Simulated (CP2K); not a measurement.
# AlNH3OF (SMILES [NH2][Al]([OH])[F]) at RI-MP2/ccGRB-D (density fitting, core potential, ngrids 4, wfc cutoff 200 Ry), part 2 of 2

CP2K 2026.2. The steps go on from the part before.

### 3 The distorted shape

The input, gas.inp:

```
&GLOBAL
   PROJECT gas
   RUN_TYPE ENERGY
   PRINT_LEVEL MEDIUM
&END

&FORCE_EVAL
   METHOD QS
   &DFT
      BASIS_SET_FILE_NAME BASIS_ccGRB_UZH
      POTENTIAL_FILE_NAME POTENTIAL_UZH
      AUTO_BASIS RI_AUX MEDIUM
      &QS
         METHOD GPW
         EPS_DEFAULT 1.0E-10
      &END
      &MGRID
         CUTOFF 500
         REL_CUTOFF 60
         NGRIDS 4
      &END
      &POISSON
         PERIODIC NONE
         POISSON_SOLVER WAVELET
      &END
      &SCF
         SCF_GUESS ATOMIC
         EPS_SCF 1.0E-07
         MAX_SCF 80
         ADDED_MOS 3
         &DIAGONALIZATION
            ALGORITHM STANDARD
         &END
         &MIXING
            METHOD DIRECT_P_MIXING
            ALPHA 0.4
         &END
      &END
      &XC
         &XC_FUNCTIONAL NONE
         &END
         &HF
            FRACTION 1
            &SCREENING
               EPS_SCHWARZ 1.0E-09
            &END
            &MEMORY
               MAX_MEMORY 1050
            &END
         &END
         &WF_CORRELATION
            &RI_MP2
            &END
            MEMORY 900
            &INTEGRALS
               ERI_METHOD GPW
               &WFC_GPW
                  CUTOFF 200
                  REL_CUTOFF 35
               &END
            &END
         &END
      &END
      &PRINT
         &MOMENTS
            PERIODIC F
            REFERENCE COM
            MAX_MOMENT 1
         &END
         &MO ON
            ENERGIES T
            OCCUPATION_NUMBERS T
            NDIGITS 6
            &EACH
               QS_SCF 0
            &END
            ADD_LAST NUMERIC
         &END
         &HIRSHFELD OFF
         &END
      &END
   &END
   &SUBSYS
      &CELL
         ABC 10.8 10.8 10.8
         PERIODIC NONE
      &END
      &COORD
         N     -0.827688     0.715674    -0.551976
         Al    -0.391188    -0.841126     0.130624
         O      1.110512    -1.215326     0.797824
         F     -1.523488    -2.033226     0.125324
         H     -1.731088     0.919074    -0.946276
         H     -0.228288     1.521174    -0.607876
         H      2.105200    -0.401000     0.879500
      &END
      &TOPOLOGY
         &CENTER_COORDINATES
         &END
      &END
      &KIND N
         BASIS_SET ccGRB-D-q5
         POTENTIAL GTH-PBE0-q5
      &END
      &KIND Al
         BASIS_SET ccGRB-D-q3
         POTENTIAL GTH-PBE0-q3
      &END
      &KIND O
         BASIS_SET ccGRB-D-q6
         POTENTIAL GTH-PBE0-q6
      &END
      &KIND F
         BASIS_SET ccGRB-D-q7
         POTENTIAL GTH-PBE0-q7
      &END
      &KIND H
         BASIS_SET ccGRB-D-q1
         POTENTIAL GTH-PBE0-q1
      &END
   &END
&END
```

Started as:

```sh
$ OMP_NUM_THREADS=1 cp2k.psmp gas.inp > gas.out
```

What it wrote:

```text
CP2K| version string:                                       CP2K version 2026.2
 CP2K| Input file name                                                   gas.inp

 GLOBAL| Basis set file name                                     BASIS_ccGRB_UZH
 GLOBAL| Potential file name                                       POTENTIAL_UZH
 GLOBAL| Coordinate file name                                      __STD_INPUT__
 GLOBAL| Method name                                                        CP2K
 GLOBAL| Project name                                                        gas
 GLOBAL| Run type                                                         ENERGY
 GLOBAL| FFT library                                                       FFTW3
 GLOBAL| Diagonalization library                                       ScaLAPACK
 GLOBAL| Global print level                                               MEDIUM
 GLOBAL| Total number of message passing processes                             1
 GLOBAL| Number of threads for this process                                    1
 GLOBAL| CPU model name                          AMD EPYC 7R43 64-Core Processor

 CELL| Volume [angstrom^3]:                                          1259.712000
 CELL| Vector a [angstrom]:      10.800     0.000     0.000   |a| =    10.800000
 CELL| Vector b [angstrom]:       0.000    10.800     0.000   |b| =    10.800000
 CELL| Vector c [angstrom]:       0.000     0.000    10.800   |c| =    10.800000
 CELL| Angle (b,c), alpha [degree]:                                    90.000000
 CELL| Angle (a,c), beta  [degree]:                                    90.000000
 CELL| Angle (a,b), gamma [degree]:                                    90.000000
 CELL| Numerically orthorhombic:                                             YES
 CELL| Periodicity                                                          NONE

 GENERATE|  Preliminary Number of Bonds generated:                             0
 GENERATE|  Achieved consistency in connectivity generation.

 DFT| Spin restricted Kohn-Sham (RKS) calculation                            RKS
 DFT| Multiplicity                                                             1
 DFT| Number of spin states                                                    1
 DFT| Charge                                                                   0
 DFT| Self-interaction correction (SIC)                                       NO
 DFT| Cutoffs: density                                              1.000000E-10
 DFT|          gradient                                             1.000000E-10
 DFT|          tau                                                  1.000000E-10
 DFT|          cutoff_smoothing_range                               0.000000E+00
 DFT| XC density smoothing                                                  NONE
 DFT| XC derivatives                                                          PW

 FUNCTIONAL| NO EXCHANGE-CORRELATION FUNCTIONAL USED.

 QS| Method:                                                                 GPW
 QS| Density plane wave grid type                        NON-SPHERICAL FULLSPACE
 QS| Number of grid levels:                                                    4
 QS| Density cutoff [a.u.]:                                                250.0
 QS| Multi grid cutoff [a.u.]: 1) grid level                               250.0
 QS|                           2) grid level                                83.3
 QS|                           3) grid level                                27.8
 QS|                           4) grid level                                 9.3
 QS| Grid level progression factor:                                          3.0
 QS| Relative density cutoff [a.u.]:                                        30.0
 QS| Interaction thresholds: eps_pgf_orb:                                1.0E-05
 QS|                         eps_filter_matrix:                          0.0E+00
 QS|                         eps_core_charge:                            1.0E-12
 QS|                         eps_rho_gspace:                             1.0E-10
 QS|                         eps_rho_rspace:                             1.0E-10
 QS|                         eps_gvg_rspace:                             1.0E-05
 QS|                         eps_ppl:                                    1.0E-02
 QS|                         eps_ppnl:                                   1.0E-07

 ATOMIC KIND INFORMATION

  1. Atomic kind: N                                     Number of atoms:       1

     Orbital Basis Set                                                ccGRB-D-q5

       Number of orbital shell sets:                                           2
       Number of orbital shells:                                               5
       Number of primitive Cartesian functions:                                5
       Number of Cartesian basis functions:                                   14
       Number of spherical basis functions:                                   13
       Norm type:                                                              2

     RI Auxiliary Basis Set                                  N-RI-AUX-ccGRB-D-q5

       Number of orbital shell sets:                                           2
       Number of orbital shells:                                              20
       Number of primitive Cartesian functions:                                8
       Number of Cartesian basis functions:                                   71
       Number of spherical basis functions:                                   62
       Norm type:                                                              2

[... 214 lines left out ...]
  Step     Update method      Time    Convergence         Total energy    Change
[... 23 lines left out ...]
  *** SCF run converged in    20 steps ***
[... 8 lines left out ...]
  Core Hamiltonian energy:                                     39.99924568624227
  Hartree energy:                                              59.88988068675701
  Exchange-correlation energy:                                  0.00000000000000
  Hartree-Fock Exchange energy:                               -11.68386646435884
[... 1 line left out ...]
  Total energy:                                               -53.10298614884594
[... 32 lines left out ...]
  Dipoles are based on the traditional operator.
  Dipole moment [Debye]
[... 10 lines left out ...]
 *** WARNING in pw/ps_wavelet_methods.F:234 :: Density non-zero on the ***
[... 2 lines left out ...]
 *** WARNING in pw/ps_wavelet_methods.F:234 :: Density non-zero on the ***
[... 2 lines left out ...]
 *** WARNING in pw/ps_wavelet_methods.F:234 :: Density non-zero on the ***
[... 2 lines left out ...]
 *** WARNING in pw/ps_wavelet_methods.F:234 :: Density non-zero on the ***
[... 2 lines left out ...]
 *** WARNING in pw/ps_wavelet_methods.F:234 :: Density non-zero on the ***
[... 2 lines left out ...]
 *** WARNING in pw/ps_wavelet_methods.F:234 :: Density non-zero on the ***
[... 2 lines left out ...]
 *** WARNING in pw/ps_wavelet_methods.F:234 :: Density non-zero on the ***
[... 2 lines left out ...]
 *** WARNING in pw/ps_wavelet_methods.F:234 :: Density non-zero on the ***
[... 2 lines left out ...]
 *** WARNING in pw/ps_wavelet_methods.F:234 :: Density non-zero on the ***
[... 2 lines left out ...]
 *** WARNING in pw/ps_wavelet_methods.F:234 :: Density non-zero on the ***
[... 2 lines left out ...]
 *** WARNING in pw/ps_wavelet_methods.F:234 :: Density non-zero on the ***
[... 2 lines left out ...]
 *** WARNING in pw/ps_wavelet_methods.F:234 :: Density non-zero on the ***
[... 2 lines left out ...]
 *** WARNING in pw/ps_wavelet_methods.F:234 :: Density non-zero on the ***
[... 2 lines left out ...]
 *** WARNING in pw/ps_wavelet_methods.F:234 :: Density non-zero on the ***
[... 2 lines left out ...]
 *** WARNING in pw/ps_wavelet_methods.F:234 :: Density non-zero on the ***
[... 2 lines left out ...]
 *** WARNING in pw/ps_wavelet_methods.F:234 :: Density non-zero on the ***
[... 2 lines left out ...]
 *** WARNING in pw/ps_wavelet_methods.F:234 :: Density non-zero on the ***
[... 2 lines left out ...]
 *** WARNING in pw/ps_wavelet_methods.F:234 :: Density non-zero on the ***
[... 2 lines left out ...]
 *** WARNING in pw/ps_wavelet_methods.F:234 :: Density non-zero on the ***
[... 2 lines left out ...]
 *** WARNING in pw/ps_wavelet_methods.F:234 :: Density non-zero on the ***
[... 2 lines left out ...]
 *** WARNING in pw/ps_wavelet_methods.F:234 :: Density non-zero on the ***
[... 2 lines left out ...]
 *** WARNING in pw/ps_wavelet_methods.F:234 :: Density non-zero on the ***
[... 2 lines left out ...]
 *** WARNING in pw/ps_wavelet_methods.F:234 :: Density non-zero on the ***
[... 12 lines left out ...]
 *** WARNING in pw/ps_wavelet_methods.F:234 :: Density non-zero on the ***
[... 2 lines left out ...]
 *** WARNING in pw/ps_wavelet_methods.F:234 :: Density non-zero on the ***
[... 2 lines left out ...]
 *** WARNING in pw/ps_wavelet_methods.F:234 :: Density non-zero on the ***
[... 2 lines left out ...]
 *** WARNING in pw/ps_wavelet_methods.F:234 :: Density non-zero on the ***
[... 2 lines left out ...]
 *** WARNING in pw/ps_wavelet_methods.F:234 :: Density non-zero on the ***
[... 2 lines left out ...]
 *** WARNING in pw/ps_wavelet_methods.F:234 :: Density non-zero on the ***
 *** edges of the unit cell: wrong results in WAVELET solver           ***

 *** WARNING in pw/ps_wavelet_methods.F:234 :: Density non-zero on the ***
 *** edges of the unit cell: wrong results in WAVELET solver           ***

 *** WARNING in pw/ps_wavelet_methods.F:234 :: Density non-zero on the ***
 *** edges of the unit cell: wrong results in WAVELET solver           ***

 *** WARNING in pw/ps_wavelet_methods.F:234 :: Density non-zero on the ***
 *** edges of the unit cell: wrong results in WAVELET solver           ***

 *** WARNING in pw/ps_wavelet_methods.F:234 :: Density non-zero on the ***
 *** edges of the unit cell: wrong results in WAVELET solver           ***

 *** WARNING in pw/ps_wavelet_methods.F:234 :: Density non-zero on the ***
 *** edges of the unit cell: wrong results in WAVELET solver           ***

 *** WARNING in pw/ps_wavelet_methods.F:234 :: Density non-zero on the ***
 *** edges of the unit cell: wrong results in WAVELET solver           ***

 *** WARNING in pw/ps_wavelet_methods.F:234 :: Density non-zero on the ***
 *** edges of the unit cell: wrong results in WAVELET solver           ***

 *** WARNING in pw/ps_wavelet_methods.F:234 :: Density non-zero on the ***
 *** edges of the unit cell: wrong results in WAVELET solver           ***

 *** WARNING in pw/ps_wavelet_methods.F:234 :: Density non-zero on the ***
 *** edges of the unit cell: wrong results in WAVELET solver           ***

 *** WARNING in pw/ps_wavelet_methods.F:234 :: Density non-zero on the ***
 *** edges of the unit cell: wrong results in WAVELET solver           ***

 *** WARNING in pw/ps_wavelet_methods.F:234 :: Density non-zero on the ***
 *** edges of the unit cell: wrong results in WAVELET solver           ***

 *** WARNING in pw/ps_wavelet_methods.F:234 :: Density non-zero on the ***
 *** edges of the unit cell: wrong results in WAVELET solver           ***

 *** WARNING in pw/ps_wavelet_methods.F:234 :: Density non-zero on the ***
 *** edges of the unit cell: wrong results in WAVELET solver           ***

 *** WARNING in pw/ps_wavelet_methods.F:234 :: Density non-zero on the ***
 *** edges of the unit cell: wrong results in WAVELET solver           ***

 *** WARNING in pw/ps_wavelet_methods.F:234 :: Density non-zero on the ***
 *** edges of the unit cell: wrong results in WAVELET solver           ***

 *** WARNING in pw/ps_wavelet_methods.F:234 :: Density non-zero on the ***
 *** edges of the unit cell: wrong results in WAVELET solver           ***

 *** WARNING in pw/ps_wavelet_methods.F:234 :: Density non-zero on the ***
 *** edges of the unit cell: wrong results in WAVELET solver           ***

 *** WARNING in pw/ps_wavelet_methods.F:234 :: Density non-zero on the ***
 *** edges of the unit cell: wrong results in WAVELET solver           ***

 *** WARNING in pw/ps_wavelet_methods.F:234 :: Density non-zero on the ***
 *** edges of the unit cell: wrong results in WAVELET solver           ***

  RI_INFO| Minimum available memory per MPI process:                  900.00 MiB
  RI_INFO| Minimum required memory per MPI process:                     4.12 MiB
  RI_INFO| Group size for integral replication:                                1
 Start loop run
  RI_INFO| Block size:                                                         3
  RI_INFO| Percentage of ij pairs communicated with block size 1:           42.3
  Percentage of finished loop:     10                   . Minutes left:  6.4728E-04
  Percentage of finished loop:     20                   . Minutes left:  4.1865E-04
  Percentage of finished loop:     30                   . Minutes left:  2.5630E-04
  Percentage of finished loop:     40                   . Minutes left:  1.7485E-04
  Percentage of finished loop:     50                   . Minutes left:  1.3495E-04
  Percentage of finished loop:     60                   . Minutes left:  9.5307E-05
  Percentage of finished loop:     70                   . Minutes left:  6.4968E-05
  Percentage of finished loop:     80                   . Minutes left:  4.0121E-05
  Percentage of finished loop:     90                   . Minutes left:  1.8838E-05
  Percentage of finished loop:    100                   . Minutes left:  4.5255E-06

  Total MP2 Time=                                                     197.696133
  MP2 Coulomb Energy =                                         -0.43892526121285
  MP2 Exchange Energy =                                         0.28395278538543
  MP2 Energy SO component (singlet) =                          -0.43892526121285
  MP2 Energy SS component (triplet) =                          -0.15497247582742
  Scaling factor SO                 =                           1.00000000000000
  Scaling factor SS                 =                           1.00000000000000
  Second order perturbation energy  =                          -0.59389773704027

 ENERGY| Total FORCE_EVAL ( QS ) energy [hartree]            -53.696883885886216

 MEMORY| Estimated peak process memory [MiB]                                1122

 -------------------------------------------------------------------------------
 ----                             MULTIGRID INFO                            ----
 -------------------------------------------------------------------------------
 count for grid        1:          12509          cutoff [a.u.]          250.00
 count for grid        2:           8428          cutoff [a.u.]           83.33
 count for grid        3:           4628          cutoff [a.u.]           27.78
 count for grid        4:           1310          cutoff [a.u.]            9.26
 total gridlevel count  :          26875

 -------------------------------------------------------------------------------
 -                                                                             -
 -                                T I M I N G                                  -
 -                                                                             -
 -------------------------------------------------------------------------------
 SUBROUTINE                       CALLS  ASD         SELF TIME        TOTAL TIME
                                MAXIMUM       AVERAGE  MAXIMUM  AVERAGE  MAXIMUM
 CP2K                                 1  1.0    0.199    0.199  241.668  241.668
 qs_energies                          1  2.0    0.000    0.000  239.978  239.978
 mp2_main                             1  3.0    0.000    0.000  197.699  197.699
 mp2_gpw_main                         1  4.0    0.001    0.001  197.696  197.696
 mp2_ri_gpw_compute_in                1  5.0    0.000    0.000  197.682  197.682
 fft_wrap_pw1pw2                   7136 10.6    0.098    0.098  148.080  148.080
 pw_poisson_solve                   594 10.4    9.068    9.068  126.240  126.240
 fft_wrap_pw1pw2_100               3446 11.7    1.290    1.290  122.038  122.038
 calc_potential_gpw                 574  9.5    0.005    0.005  117.345  117.345
 get_2c_integrals                     1  6.0    0.000    0.000  100.131  100.131
 compute_2c_integrals                 1  7.0    0.000    0.000  100.129  100.129
 compute_2c_integrals_loop_lm         1  8.0    0.000    0.000  100.128  100.128
 mp2_eri_2c_integrate_gpw             1  9.0    0.289    0.289  100.128  100.128
 mp2_ri_gpw_compute_in_loop           1  6.0    0.002    0.002   97.551   97.551
 mp2_eri_3c_integrate_gpw           287  7.0    0.004    0.004   96.940   96.940
 -------------------------------------------------------------------------------

 -------------------------------------------------------------------------------
```

It took 4.1 min on 1 thread of AMD EPYC 7R43 (Zen 3), shared host; peak memory 1.1 GiB.

### 4 Results

This closing draws on all 2 parts.

Level: RI-MP2/ccGRB-D (density fitting, core potential, ngrids 4, wfc cutoff 200 Ry).

| quantity | value |
| --- | --- |
| first shape: total energy | -53.74691 Eh |
| first shape: dipole moment (of the density that the program reports) | 3.86 D |
| first shape: HOMO energy (Hartree–Fock orbitals) | -11.41 eV |
| first shape: LUMO energy (Hartree–Fock orbitals) | 2.31 eV |
| first shape: HOMO–LUMO gap (Hartree–Fock orbitals) | 13.72 eV |
| first shape: correlation energy | -580.1 mEh |
| distorted shape: total energy | -53.69688 Eh |
| distorted shape: dipole moment (of the density that the program reports) | 4.18 D |
| distorted shape: HOMO energy (Hartree–Fock orbitals) | -11.34 eV |
| distorted shape: LUMO energy (Hartree–Fock orbitals) | 1.89 eV |
| distorted shape: HOMO–LUMO gap (Hartree–Fock orbitals) | 13.23 eV |
| distorted shape: correlation energy | -593.9 mEh |
| energy change with the O3–H7 bond stretched from 0.954 to 1.288 Å | 1.361 eV |

With the O3–H7 bond stretched from 0.954 to 1.288 Å the energy rises by 1.36 eV (31 kcal/mol). The first shape isn't relaxed at this level, so the change isn't measured from a minimum.
